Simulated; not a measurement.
# LiPt3: one candidate of a structure search, part 2 of 2

Aim: relax a trial structure of LiPt3 and see where it ends.

DFT PBE, scalar-relativistic, plane waves, PAW.

### 3 Relaxation on the finer mesh

Contents of input.yaml:

```yaml
crystal:
  lattice:
    - [3.69674027, 0.0, 0.0]
    - [0.0, 3.69674027, 0.0]
    - [0.0, 0.0, 5.22798022]
  atoms:
    - { symbol: Li, position: [0.0, 0.0, 0.0] }
    - { symbol: Pt, position: [0.5, 0.5, 0.0] }
    - { symbol: Pt, position: [0.0, 0.0, 0.5] }
    - { symbol: Pt, position: [0.5, 0.5, 0.5] }
basis:
  ecutwfc: 420
kpoints:
  mp_grid: { grid: [12, 12, 10] }
hamiltonian:
  xc: pbe
scf:
  occupations: { method: gaussian, width: 0.1 }
output:
  forces: true
  stress: true
  eigenvalues: true
relax:
  adjacent_minimum: "off"
  f_tol: 0.01
  max_steps: 80
  cell: { stress_tol: 0.05 }
```

Started as:

```bash
$ dft run input.yaml --threads 1 --pin off --max-ram 2560MiB --backend cpu --events-out ev --progress --plain --runs-dir out
```

The program printed:

```text
Warning: RAYON_NUM_THREADS=1 ignored (pool sized by the plan → 1); use --threads N
Engine: dft, aarch64-unknown-linux-gnu
Pseudopotentials: kind: paw
Pseudopotential: Li, paw, valence charge 3, recommended cutoff 420 eV (normal), Li.paw
Pseudopotential: Pt, paw, valence charge 18, recommended cutoff 420 eV (normal), Pt.paw
Functional definition: PBE
  parameter kappa = 0.804
  parameter beta = 0.06672455060314922
  exchange = pbe_x(kappa = kappa, mu = beta*pi^2/3)
  correlation = pbe_c(beta = beta)
Crystal: 4 atoms, lattice volume = 71.445 Å³
Basis set: ecut = 420 eV, 1417 PW (Γ), exchange–correlation on 50×50×72 points (8 copies of the dense FFT grid, shifted against one another)
Bands: 35, of which v1, the nominal top of the filled ones, is band 29 counted from 1 (28 counted from 0)
Symmetry: 16 space group operations
Space group: P4/mmm (ITA 123), of the structure as read, at distance tolerance 4.1e-5 Å
k-points: 168 of 1440
Non-local potential: Li, projectors of the file, l = 0: 3, l = 1: 2, l = 2: 1
Non-local potential: Pt, projectors of the file, l = 0: 3, l = 1: 2, l = 2: 2, l = 3: 1
PAW form: soft (Blöchl's): semilocal exchange-correlation on the pseudo side does not see the compensation charge
PAW one-centre angular grid: Li, 110 points (default); XC on 64 Gauss nodes
PAW one-centre angular grid: Pt, 590 points (default); XC on 64 Gauss nodes
Initial density: superposition of atomic densities (neutral atoms: chi_scale 0, normalization atom), corrected by the library's trained network
Initial wavefunctions: pseudopotential atomic-orbital guess
Functional: x = pbe(κ = 0.804, μ = 0.2195149727645171), c = pbe(β = 0.06672455060314922)
SCF iter   1: F=—  HF=-37772.507800 eV  |F-HF|=—  |Δ(HF+E_count)|=         —  Δρ=9.42e-3  dr2=4.12e-2  ethr=1.77e-3  ⟨swp⟩=5.4  Hψ=20812  notcnv=0  defer=43
preconditioner: auto → Kerker (q_TF=auto, 2.627 Å⁻¹)  [metal: Δε(μ)=0.004 eV  Ē_g=6.988 eV  σ=0.100 eV  W_gap=0.02  n_scr=20 (ndim 8)  ℏωp=24.5 eV  f_vac=0.000  D(μ)=5.93/eV (n_scr^D=66)]
SCF iter   2: F=—  HF=-37772.503483 eV  |F-HF|=—  |Δ(HF+E_count)|=   4.32e-3  Δρ=4.29e-3  dr2=1.11e-2  ethr=7.23e-5  ⟨swp⟩=1.5  Hψ=7842  notcnv=0  defer=44
SCF iter   3: F=—  HF=-37772.501320 eV  |F-HF|=—  |Δ(HF+E_count)|=   2.16e-3  Δρ=7.42e-4  dr2=7.70e-4  ethr=1.94e-5  ⟨swp⟩=2.3  Hψ=9191  notcnv=0  defer=44
SCF iter   4: F=—  HF=-37772.501232 eV  |F-HF|=—  |Δ(HF+E_count)|=   8.85e-5  Δρ=2.14e-4  dr2=6.46e-5  ethr=1.35e-6  ⟨swp⟩=1.4  Hψ=6138  notcnv=0  defer=44
SCF iter   5: F=—  HF=-37772.501317 eV  |F-HF|=—  |Δ(HF+E_count)|=   8.54e-5  Δρ=7.02e-5  dr2=5.49e-6  ethr=1.13e-7  ⟨swp⟩=2.0  Hψ=6823  notcnv=0  defer=44
SCF iter   6: F=—  HF=-37772.501317 eV  |F-HF|=—  |Δ(HF+E_count)|=   1.57e-7  Δρ=2.13e-5  dr2=5.88e-7  ethr=9.63e-9  ⟨swp⟩=2.2  Hψ=7096  notcnv=0  defer=44
SCF iter   7: F=-37772.501317 eV  HF=-37772.501317 eV  |F-HF|=1.44e-8  |Δ(HF+E_count)|=   3.30e-8  Δρ=7.71e-6  dr2=6.77e-8  ethr=1.75e-10  ⟨swp⟩=7.7  Hψ=22306  notcnv=0
SCF 1 converged in 7 iterations: F = -37772.501317 eV  dr2 = 6.77e-8
relax step   1: F+E_penalty+E_count = -37772.50131722 eV  Δ(F+E_penalty+E_count) = +0.000e0 eV  max|allowed force component| = 5.905e-28 eV/Å  Δτ_max = 0.0000 Å  P = -3.441 GPa  Ω = 71.445 Å³  (7 SCF iters, dr2 threshold 1.00e-7 eV, accepted)
Crystal: 4 atoms, lattice volume = 67.417 Å³
Basis set: ecut = 420 eV, 1297 PW (Γ), exchange–correlation on 50×50×72 points (8 copies of the dense FFT grid, shifted against one another)
Initial density: handed on by an earlier stage of this run
Initial wavefunctions: those handed on with the density
iter 1 solved again at ethr=1.20e-4 eV; its pass at ethr=3.10e-3 eV (dr2=6.86e-2 eV) is discarded
SCF iter   1: F=—  HF=-37772.519686 eV  |F-HF|=—  |Δ(HF+E_count)|=         —  Δρ=6.49e-3  dr2=6.94e-2  ethr=1.20e-4  ⟨swp⟩=1.3  Hψ=25853  notcnv=0
preconditioner: auto → Kerker (q_TF=auto, 2.653 Å⁻¹)  [metal: Δε(μ)=0.004 eV  Ē_g=7.367 eV  σ=0.100 eV  W_gap=0.02  n_scr=20 (ndim 8)  ℏωp=25.2 eV  f_vac=0.000  D(μ)=5.57/eV (n_scr^D=66)]
SCF iter   2: F=—  HF=-37772.512258 eV  |F-HF|=—  |Δ(HF+E_count)|=   7.43e-3  Δρ=3.75e-3  dr2=2.84e-2  ethr=1.20e-4  ⟨swp⟩=1.0  Hψ=5880  notcnv=0
SCF iter   3: F=—  HF=-37772.507027 eV  |F-HF|=—  |Δ(HF+E_count)|=   5.23e-3  Δρ=8.43e-4  dr2=1.41e-3  ethr=4.99e-5  ⟨swp⟩=1.1  Hψ=5930  notcnv=0
SCF iter   4: F=—  HF=-37772.506692 eV  |F-HF|=—  |Δ(HF+E_count)|=   3.36e-4  Δρ=3.15e-4  dr2=9.65e-5  ethr=2.48e-6  ⟨swp⟩=2.1  Hψ=7739  notcnv=0
SCF iter   5: F=—  HF=-37772.506758 eV  |F-HF|=—  |Δ(HF+E_count)|=   6.66e-5  Δρ=9.31e-5  dr2=8.11e-6  ethr=1.69e-7  ⟨swp⟩=2.1  Hψ=7396  notcnv=0
SCF iter   6: F=—  HF=-37772.506758 eV  |F-HF|=—  |Δ(HF+E_count)|=   5.25e-7  Δρ=2.94e-5  dr2=6.55e-7  ethr=1.42e-8  ⟨swp⟩=2.1  Hψ=7577  notcnv=0
SCF iter   7: F=-37772.506758 eV  HF=-37772.506758 eV  |F-HF|=1.38e-8  |Δ(HF+E_count)|=   1.23e-8  Δρ=7.52e-6  dr2=4.03e-8  ethr=7.02e-10  ⟨swp⟩=5.0  Hψ=20429  notcnv=0
SCF 2 converged in 7 iterations: F = -37772.506758 eV  dr2 = 4.03e-8
relax step   2: F+E_penalty+E_count = -37772.50675792 eV  Δ(F+E_penalty+E_count) = -5.441e-3 eV  max|allowed force component| = 1.133e-29 eV/Å  Δτ_max = 0.0000 Å  P = +3.754 GPa  Ω = 67.417 Å³  energy of the carried Pulay correction = +1.306e-3 eV  (7 SCF iters, dr2 threshold 4.00e-7 eV, accepted)
Crystal: 4 atoms, lattice volume = 69.438 Å³
Basis set: ecut = 420 eV, 1353 PW (Γ), exchange–correlation on 50×50×72 points (8 copies of the dense FFT grid, shifted against one another)
iter 1 solved again at ethr=3.71e-5 eV; its pass at ethr=3.10e-3 eV (dr2=2.12e-2 eV) is discarded
SCF iter   1: F=—  HF=-37772.531258 eV  |F-HF|=—  |Δ(HF+E_count)|=         —  Δρ=3.37e-3  dr2=2.22e-2  ethr=3.71e-5  ⟨swp⟩=1.3  Hψ=25386  notcnv=0
preconditioner: auto → Kerker (q_TF=auto, 2.640 Å⁻¹)  [metal: Δε(μ)=0.009 eV  Ē_g=7.234 eV  σ=0.100 eV  W_gap=0.05  n_scr=20 (ndim 8)  ℏωp=24.8 eV  f_vac=0.000  D(μ)=5.79/eV (n_scr^D=66)]
SCF iter   2: F=—  HF=-37772.529185 eV  |F-HF|=—  |Δ(HF+E_count)|=   2.07e-3  Δρ=1.94e-3  dr2=8.79e-3  ethr=3.71e-5  ⟨swp⟩=1.0  Hψ=5880  notcnv=0
SCF iter   3: F=—  HF=-37772.527713 eV  |F-HF|=—  |Δ(HF+E_count)|=   1.47e-3  Δρ=4.39e-4  dr2=4.11e-4  ethr=1.54e-5  ⟨swp⟩=1.0  Hψ=5886  notcnv=0
SCF iter   4: F=—  HF=-37772.527614 eV  |F-HF|=—  |Δ(HF+E_count)|=   9.96e-5  Δρ=1.56e-4  dr2=2.28e-5  ethr=7.21e-7  ⟨swp⟩=2.1  Hψ=7671  notcnv=0
SCF iter   5: F=—  HF=-37772.527699 eV  |F-HF|=—  |Δ(HF+E_count)|=   8.55e-5  Δρ=3.95e-5  dr2=1.58e-6  ethr=4.00e-8  ⟨swp⟩=2.0  Hψ=8397  notcnv=0
SCF iter   6: F=-37772.527699 eV  HF=-37772.527699 eV  |F-HF|=1.59e-9  |Δ(HF+E_count)|=   7.05e-8  Δρ=1.30e-5  dr2=1.27e-7  ethr=7.02e-10  ⟨swp⟩=5.3  Hψ=22316  notcnv=0
SCF 3 converged in 6 iterations: F = -37772.527699 eV  dr2 = 1.27e-7
relax step   3: F+E_penalty+E_count = -37772.52769928 eV  Δ(F+E_penalty+E_count) = -2.094e-2 eV  max|allowed force component| = 2.593e-29 eV/Å  Δτ_max = 0.0000 Å  P = -0.184 GPa  Ω = 69.438 Å³  energy of the carried Pulay correction = +6.409e-4 eV  (6 SCF iters, dr2 threshold 4.00e-7 eV, accepted)
Crystal: 4 atoms, lattice volume = 69.336 Å³
iter 1 solved again at ethr=2.51e-7 eV; its pass at ethr=3.10e-3 eV (dr2=1.43e-4 eV) is discarded
SCF iter   1: F=—  HF=-37772.527876 eV  |F-HF|=—  |Δ(HF+E_count)|=         —  Δρ=3.76e-4  dr2=1.21e-4  ethr=2.51e-7  ⟨swp⟩=2.0  Hψ=23924  notcnv=0
preconditioner: auto → Kerker (q_TF=auto, 2.641 Å⁻¹)  [metal: Δε(μ)=0.003 eV  Ē_g=7.206 eV  σ=0.100 eV  W_gap=0.02  n_scr=20 (ndim 8)  ℏωp=24.8 eV  f_vac=0.000  D(μ)=5.78/eV (n_scr^D=66)]
SCF iter   2: F=—  HF=-37772.527946 eV  |F-HF|=—  |Δ(HF+E_count)|=   7.02e-5  Δρ=1.67e-4  dr2=3.03e-5  ethr=2.12e-7  ⟨swp⟩=1.0  Hψ=5880  notcnv=0
SCF iter   3: F=—  HF=-37772.527941 eV  |F-HF|=—  |Δ(HF+E_count)|=   5.36e-6  Δρ=3.95e-5  dr2=2.89e-6  ethr=5.31e-8  ⟨swp⟩=1.0  Hψ=5882  notcnv=0
iter 4 did not close the SCF: its close was put off for the readings that it lacked (scf_convergence_deferred on its scf_iter line)
SCF iter   4: F=-37772.527940 eV  HF=-37772.527940 eV  |F-HF|=9.78e-8  |Δ(HF+E_count)|=   7.26e-7  Δρ=1.39e-5  dr2=2.07e-7  ethr=5.07e-9  ⟨swp⟩=1.7  Hψ=6184  notcnv=0
iter 5 did not close the SCF: its close was put off for the readings that it lacked (scf_convergence_deferred on its scf_iter line)
SCF iter   5: F=-37772.527940 eV  HF=-37772.527940 eV  |F-HF|=1.77e-8  |Δ(HF+E_count)|=   5.63e-8  Δρ=4.61e-6  dr2=3.31e-8  ethr=3.63e-10  ⟨swp⟩=2.5  Hψ=10331  notcnv=0
SCF iter   6: F=-37772.527940 eV  HF=-37772.527940 eV  |F-HF|=9.46e-10  |Δ(HF+E_count)|=   5.60e-9  Δρ=1.50e-6  dr2=2.56e-9  ethr=5.80e-11  ⟨swp⟩=1.8  Hψ=16159  notcnv=0
SCF 4 converged in 6 iterations: F = -37772.527940 eV  dr2 = 2.56e-9
relax step   4: F+E_penalty+E_count = -37772.52793994 eV  Δ(F+E_penalty+E_count) = -2.407e-4 eV  max|allowed force component| = 9.281e-30 eV/Å  Δτ_max = 0.0000 Å  P = -0.000 GPa  Ω = 69.336 Å³  energy of the carried Pulay correction = +6.738e-4 eV  (6 SCF iters, dr2 threshold 4.00e-7 eV, accepted)
Crystal: 4 atoms, lattice volume = 69.337 Å³
iter 1 solved again at ethr=1.75e-7 eV; its pass at ethr=3.10e-3 eV (dr2=9.96e-5 eV) is discarded
SCF iter   1: F=—  HF=-37772.527895 eV  |F-HF|=—  |Δ(HF+E_count)|=         —  Δρ=2.70e-4  dr2=8.02e-5  ethr=1.75e-7  ⟨swp⟩=2.9  Hψ=23883  notcnv=0
preconditioner: auto → Kerker (q_TF=auto, 2.641 Å⁻¹)  [metal: Δε(μ)=0.005 eV  Ē_g=7.210 eV  σ=0.100 eV  W_gap=0.03  n_scr=20 (ndim 8)  ℏωp=24.8 eV  f_vac=0.000  D(μ)=5.78/eV (n_scr^D=66)]
SCF iter   2: F=—  HF=-37772.527983 eV  |F-HF|=—  |Δ(HF+E_count)|=   8.77e-5  Δρ=1.12e-4  dr2=1.88e-5  ethr=1.41e-7  ⟨swp⟩=1.0  Hψ=5880  notcnv=0
SCF iter   3: F=—  HF=-37772.527972 eV  |F-HF|=—  |Δ(HF+E_count)|=   1.04e-5  Δρ=2.33e-5  dr2=1.04e-6  ethr=3.29e-8  ⟨swp⟩=1.0  Hψ=5880  notcnv=0
iter 4 did not close the SCF: its close was put off for the readings that it lacked (scf_convergence_deferred on its scf_iter line)
SCF iter   4: F=-37772.527972 eV  HF=-37772.527972 eV  |F-HF|=1.02e-8  |Δ(HF+E_count)|=   1.46e-7  Δρ=6.83e-6  dr2=3.08e-8  ethr=1.83e-9  ⟨swp⟩=1.0  Hψ=5888  notcnv=0
iter 5 did not close the SCF: its close was put off for the readings that it lacked (scf_convergence_deferred on its scf_iter line)
SCF iter   5: F=-37772.527972 eV  HF=-37772.527972 eV  |F-HF|=3.64e-11  |Δ(HF+E_count)|=   7.78e-9  Δρ=1.63e-6  dr2=2.19e-9  ethr=5.40e-11  ⟨swp⟩=2.0  Hψ=8520  notcnv=0
SCF iter   6: F=-37772.527972 eV  HF=-37772.527972 eV  |F-HF|=2.91e-11  |Δ(HF+E_count)|=  3.13e-10  Δρ=4.64e-7  dr2=1.04e-10  ethr=3.85e-12  ⟨swp⟩=1.7  Hψ=16023  notcnv=0
SCF 5 converged in 6 iterations: F = -37772.527972 eV  dr2 = 1.04e-10
relax step   5: F+E_penalty+E_count = -37772.52797235 eV  Δ(F+E_penalty+E_count) = -3.240e-5 eV  max|allowed force component| = 2.053e-29 eV/Å  Δτ_max = 0.0000 Å  P = -0.000 GPa  Ω = 69.337 Å³  energy of the carried Pulay correction = +6.733e-4 eV  (6 SCF iters, dr2 threshold 5.19e-8 eV, accepted)
Initial wavefunctions: pseudopotential atomic-orbital guess (no wavefunctions were taken with the density)
iter 1 solved again at ethr=1.27e-7 eV; its pass at ethr=3.10e-3 eV (dr2=7.24e-5 eV) is discarded
SCF iter   1: F=—  HF=-37772.527127 eV  |F-HF|=—  |Δ(HF+E_count)|=         —  Δρ=8.60e-5  dr2=8.95e-7  ethr=1.27e-7  ⟨swp⟩=3.0  Hψ=34667  notcnv=0
preconditioner: auto → Kerker (q_TF=auto, 2.641 Å⁻¹)  [metal: Δε(μ)=0.004 eV  Ē_g=7.210 eV  σ=0.100 eV  W_gap=0.02  n_scr=20 (ndim 8)  ℏωp=24.8 eV  f_vac=0.000  D(μ)=5.78/eV (n_scr^D=66)]
SCF iter   2: F=—  HF=-37772.527212 eV  |F-HF|=—  |Δ(HF+E_count)|=   8.57e-5  Δρ=4.41e-5  dr2=2.16e-7  ethr=1.57e-9  ⟨swp⟩=2.0  Hψ=8515  notcnv=0
SCF iter   3: F=—  HF=-37772.527212 eV  |F-HF|=—  |Δ(HF+E_count)|=   9.66e-8  Δρ=3.20e-6  dr2=2.71e-9  ethr=3.79e-10  ⟨swp⟩=2.1  Hψ=10246  notcnv=0
SCF iter   4: F=—  HF=-37772.527212 eV  |F-HF|=—  |Δ(HF+E_count)|=   1.91e-9  Δρ=4.17e-7  dr2=4.67e-11  ethr=4.75e-12  ⟨swp⟩=2.0  Hψ=8356  notcnv=0
iter 5 did not close the SCF: its close was put off for the readings that it lacked (scf_convergence_deferred on its scf_iter line)
SCF iter   5: F=-37772.527212 eV  HF=-37772.527212 eV  |F-HF|=7.28e-12  |Δ(HF+E_count)|=  1.46e-11  Δρ=1.11e-7  dr2=1.09e-11  ethr=1.00e-12  ⟨swp⟩=1.0  Hψ=5880  notcnv=0
iter 6 did not close the SCF: its close was put off for the readings that it lacked (scf_convergence_deferred on its scf_iter line)
SCF iter   6: F=-37772.527212 eV  HF=-37772.527212 eV  |F-HF|=0.00e0  |Δ(HF+E_count)|=  7.28e-12  Δρ=2.91e-8  dr2=1.91e-12  ethr=1.00e-12  ⟨swp⟩=1.0  Hψ=5880  notcnv=0
iter 7 did not close the SCF: its close was put off for the readings that it lacked (scf_convergence_deferred on its scf_iter line)
SCF iter   7: F=-37772.527212 eV  HF=-37772.527212 eV  |F-HF|=7.28e-12  |Δ(HF+E_count)|=  7.28e-12  Δρ=1.26e-8  dr2=3.09e-13  ethr=1.00e-12  ⟨swp⟩=1.0  Hψ=5880  notcnv=0
iter 8 did not close the SCF: its close was put off for the readings that it lacked (scf_convergence_deferred on its scf_iter line)
SCF iter   8: F=-37772.527212 eV  HF=-37772.527212 eV  |F-HF|=7.28e-12  |Δ(HF+E_count)|=  7.28e-12  Δρ=3.27e-9  dr2=1.38e-14  ethr=1.00e-12  ⟨swp⟩=1.0  Hψ=5880  notcnv=0
SCF iter   9: F=-37772.527212 eV  HF=-37772.527212 eV  |F-HF|=0.00e0  |Δ(HF+E_count)|=  7.28e-12  Δρ=8.75e-10  dr2=5.29e-16  ethr=1.00e-12  ⟨swp⟩=1.0  Hψ=12432  notcnv=0
SCF 6 converged in 9 iterations: F = -37772.527212 eV  dr2 = 5.29e-16
relax step   6: F+E_penalty+E_count = -37772.52721241 eV  Δ(F+E_penalty+E_count) = +7.599e-4 eV  max|allowed force component| = 2.699e-29 eV/Å  Δτ_max = 0.0000 Å  P = +0.010 GPa  Ω = 69.337 Å³  stress off target by 1.03e-2 GPa  SCF on the basis re-selected at this cell (its energy is not comparable with the rows above)  (9 SCF iters)
basis re-selected at this cell: Δ(F+E_penalty+E_count) = +7.599e-4 eV, ΔP = +0.010 GPa vs the last step (what re-selecting the basis moved, of the pressure what is left beyond the Pulay correction that the steps carried, after the strain that the cell walked since its last selection, with what the two solves' SCF thresholds leave and, on support functions, any second-order correction that the steps lacked; it is no measure of the basis error at this ecutwfc). This SCF's stress stands 1.03e-2 GPa from its target on what of the cell is left free (relax.cell.stress_tol is 5.00e-2 GPa) and its largest allowed force component is 2.70e-29 eV/Å (relax.f_tol is 1.00e-2 eV/Å): within both
SCF converged after 9 iterations
Free energy (F): -37772.527212 eV
Harris-Foulkes:  -37772.527212 eV  (|F-HF|=0.00e0)
Internal energy: -37772.498332 eV  (E = F + TS)
E sigma→0 (E₀):  -37772.512772 eV
Entropy (-TS):   -0.028880 eV (-7.220 meV/atom)
Fermi energy:    14.159614 eV
--- Per-component energies (eV) ---
  E_band       = -876.722307
  E_kinetic    = 1936.934737
  E_local      = -6537.860674  (includes V_loc(G=0)·N_el)
  E_nonlocal   = 569.684244
  E_hartree    = 2478.437818
  E_xc         = -794.056554
  E_vxc        = -919.279916  (∫ρ·V_xc dr)
  E_paw        = -28385.396470  (= ΣΔE_a)
  E_vpaw       = -883.076963  (= ΣTr[D̂ρ^β])
  E_aug_tail   = 0.000628  (compensation charges beyond the density's cutoff)
  E_ewald      = -7040.242062
  E_smearing   = -0.028880  (= −TS)
  E_closure    = 0.000000  (closes the sum)
  Σ components = -37772.527212   (vs F -37772.527212, Δ=0.00e0)
--- Forces (eV/Å), atoms counted from 1 ---
  atom   1  Li     0.00000000     0.00000000     0.00000000
  atom   2  Pt     0.00000000    -0.00000000     0.00000000
  atom   3  Pt     0.00000000    -0.00000000     0.00000000
  atom   4  Pt    -0.00000000     0.00000000     0.00000000
  max |Σ_I F_I| component: 1.82e-29 eV/Å
--- Stress (GPa, compression-positive) ---
        0.010337       0.000000       0.000000
        0.000000       0.010337      -0.000000
        0.000000      -0.000000       0.009191
  P = ⅓ Tr σ = 0.0100 GPa (0.100 kbar)
--- Band table (eV; the first three rows and the last of 168) ---
  k-point 0: bands = ["-83.9805", "-83.3112", "-82.7886", "-38.2885", "-38.2885", "-38.2561", "-37.6181", "-37.6181", "-37.2633", "-37.2293", "-36.9141", "-36.9141", "-30.4015", "6.6703", "8.7149", "8.7374", "8.7420", "10.2773", "10.2773", "10.7843", "12.2187", "13.1529", "13.2083", "13.2083", "13.7882", "14.2407", "14.3151", "14.3151", "14.7859", "16.4612", "18.9312", "19.0331", "19.0331", "24.1266", "24.1266"]
  k-point 1: bands = ["-83.9805", "-83.3112", "-82.7887", "-38.2885", "-38.2885", "-38.2495", "-37.6181", "-37.6181", "-37.2636", "-37.2364", "-36.9141", "-36.9141", "-30.4014", "6.7199", "8.7194", "8.7385", "8.8076", "10.3195", "10.3195", "10.7993", "12.2075", "13.1498", "13.1792", "13.1792", "13.3609", "14.2248", "14.2248", "14.3920", "14.7858", "16.4611", "19.0614", "19.1854", "19.1854", "23.9983", "23.9983"]
  k-point 2: bands = ["-83.9804", "-83.3112", "-82.7887", "-38.2883", "-38.2883", "-38.2316", "-37.6181", "-37.6181", "-37.2660", "-37.2539", "-36.9143", "-36.9143", "-30.4011", "6.8508", "8.7315", "8.7414", "9.0064", "10.4396", "10.4396", "10.8424", "12.1783", "12.7109", "13.0815", "13.0815", "13.1419", "14.0155", "14.0155", "14.2310", "14.7855", "16.4610", "19.5477", "19.6002", "19.6002", "23.6295", "23.6295"]
  k-point 167: bands = ["-83.9789", "-83.3122", "-82.7887", "-38.3278", "-38.3278", "-38.1775", "-37.5910", "-37.5910", "-37.3127", "-37.2638", "-36.9216", "-36.9216", "-30.3989", "9.1023", "9.1774", "9.8686", "9.8686", "11.4645", "11.8063", "11.8063", "11.9150", "12.0478", "12.3122", "12.4477", "12.7878", "13.6987", "13.9840", "13.9840", "15.1774", "16.7191", "16.7191", "17.3797", "17.3797", "19.1387", "19.2142"]
--- Relaxed structure (5 steps of the walk, 5 accepted, 1 SCFs on fresh bases) ---
  F+E_penalty+E_count = -37772.52721241 eV   max|allowed force component| = 2.699e-29 eV/Å   (the final SCF, on the basis selected at the relaxed cell)
  cell:  # Å, volume = 69.3367 Å³
    - [3.6717358696696847, -9.54418488906994e-34, 6.691652571066098e-33]
    - [-9.54418488906994e-34, 3.6717358696696847, -1.3726468155066881e-33]
    - [7.52221006863724e-33, -1.9412157404596226e-33, 5.143042134620914]
  atoms:
    - { symbol: Li, position: [3.781231939528678e-33, -1.6853009961011204e-35, -2.2192374022822866e-36] }
    - { symbol: Pt, position: [0.5, 0.5, 2.3226669063400254e-36] }
    - { symbol: Pt, position: [-3.745513097850936e-33, -8.153041045289176e-36, 0.5] }
    - { symbol: Pt, position: [0.5, 0.5, 0.5] }
```

Wall time 3.7 min (1 thread of Arm Neoverse N1, shared host); peak memory 0.56 GiB.

The steps of the relaxation:

```csv
step,energy from step 1 (eV/cell),largest force component (eV/Å),pressure (GPa),volume (Å³)
1,0.0000,0.0000,-3.44,71.44
2,-0.0054,0.0000,3.75,67.42
3,-0.0264,0.0000,-0.18,69.44
4,-0.0266,0.0000,0.00,69.34
5,-0.0267,0.0000,0.00,69.34
6,-0.0259,0.0000,0.01,69.34
```

Step 1 is the start. Step 6 repeats the geometry before it on a plane-wave basis chosen anew for that cell, so its energy need not be comparable with the rows above.

|  | before | after | change |
| --- | --- | --- | --- |
| a (Å) | 3.697 | 3.672 | -0.7 % |
| b (Å) | 3.697 | 3.672 | -0.7 % |
| c (Å) | 5.228 | 5.143 | -1.6 % |
| volume (Å³/atom) | 17.86 | 17.33 | -3.0 % |
| shortest distance (Å) | 2.614 | 2.572 | -1.6 % |
| space group (0.01 Å) | P4/mmm | P4/mmm | same |

Forces and stress were held to the start's 16 operations: a distortion of lower symmetry was not tested.

### 4 A further run, with the input changed

Contents of input.yaml:

```yaml
crystal:
  lattice:
    - [3.6717358697, 0.0, 0.0]
    - [0.0, 3.6717358697, 0.0]
    - [0.0, 0.0, 5.1430421346]
  atoms:
    - { symbol: Li, position: [0.0, 0.0, 0.0] }
    - { symbol: Pt, position: [0.5, 0.5, 0.0] }
    - { symbol: Pt, position: [0.0, 0.0, 0.5] }
    - { symbol: Pt, position: [0.5, 0.5, 0.5] }
basis:
  ecutwfc: 420
kpoints:
  mp_grid: { grid: [12, 12, 10] }
hamiltonian:
  Xc: pbe
scf:
  occupations: { method: gaussian, width: 0.1 }
  max_iter: 80
output:
  forces: true
  eigenvalues: true
  stress: true
```

Started as:

```bash
$ dft run input.yaml --threads 1 --pin off --max-ram 2560MiB --backend cpu --events-out ev --progress --plain --runs-dir out
```

The program printed:

```text
Error: YAML parse error: error: line 16 column 3: unknown field `Xc`, expected one of xc, dispersion, noncollinear_xc, pseudopotentials, hubbard, deformation_potential_offset, integrals
  --> <input>:16:3
   |
14 |   mp_grid: { grid: [12, 12, 10] }
15 | hamiltonian:
16 |   Xc: pbe
   |   ^ unknown field `Xc`, expected one of xc, dispersion, noncollinear_xc, pseudopotentials, hubbard, deformation_potential_offset, integrals
17 | scf:
18 |   occupations: { method: gaussian, width: 0.1 }
   |
```

Wall time 0.04 s (1 thread of Arm Neoverse N1, shared host); peak memory 0.021 GiB.

### 5 What went wrong

Nothing was computed: the input was turned down at the start. The line that matters: «line 16 column 3: unknown field `Xc`, expected one of xc, dispersion, noncollinear_xc, pseudopotentials, hubbard, deformation_potential_offset, ...»

The suspect setting: hamiltonian.Xc is pbe. The parser met a name that isn't among its keywords: a slip in spelling.

Remedy: write the keyword in its listed form.

### 6 Summary of results

This closing draws on all 2 parts. Changes of volume or cell count from the first structure of part 1.

| quantity | value |
| --- | --- |
| symmetry at the end (tolerance 0.05 Å) | space group P4/mmm (No. 123) |
| conventional cell | a = 3.672 Å, b = 3.672 Å, c = 5.143 Å, α = 90.00°, β = 90.00°, γ = 90.00° |
| volume | 17.33 Å³/atom |
| energy over the elements | +0.31 eV/atom |
| gap on the mesh | none (metal) |

What this shows: The space group P4/mmm (No. 123) is kept, and the volume per atom shrinks by 3.0 % from the first guess. The formation energy is positive, so the separate elements lie lower. No finished test with a distortion of lower symmetry is shown, so the end may be a saddle point. Spin-orbit coupling is left out for Pt.
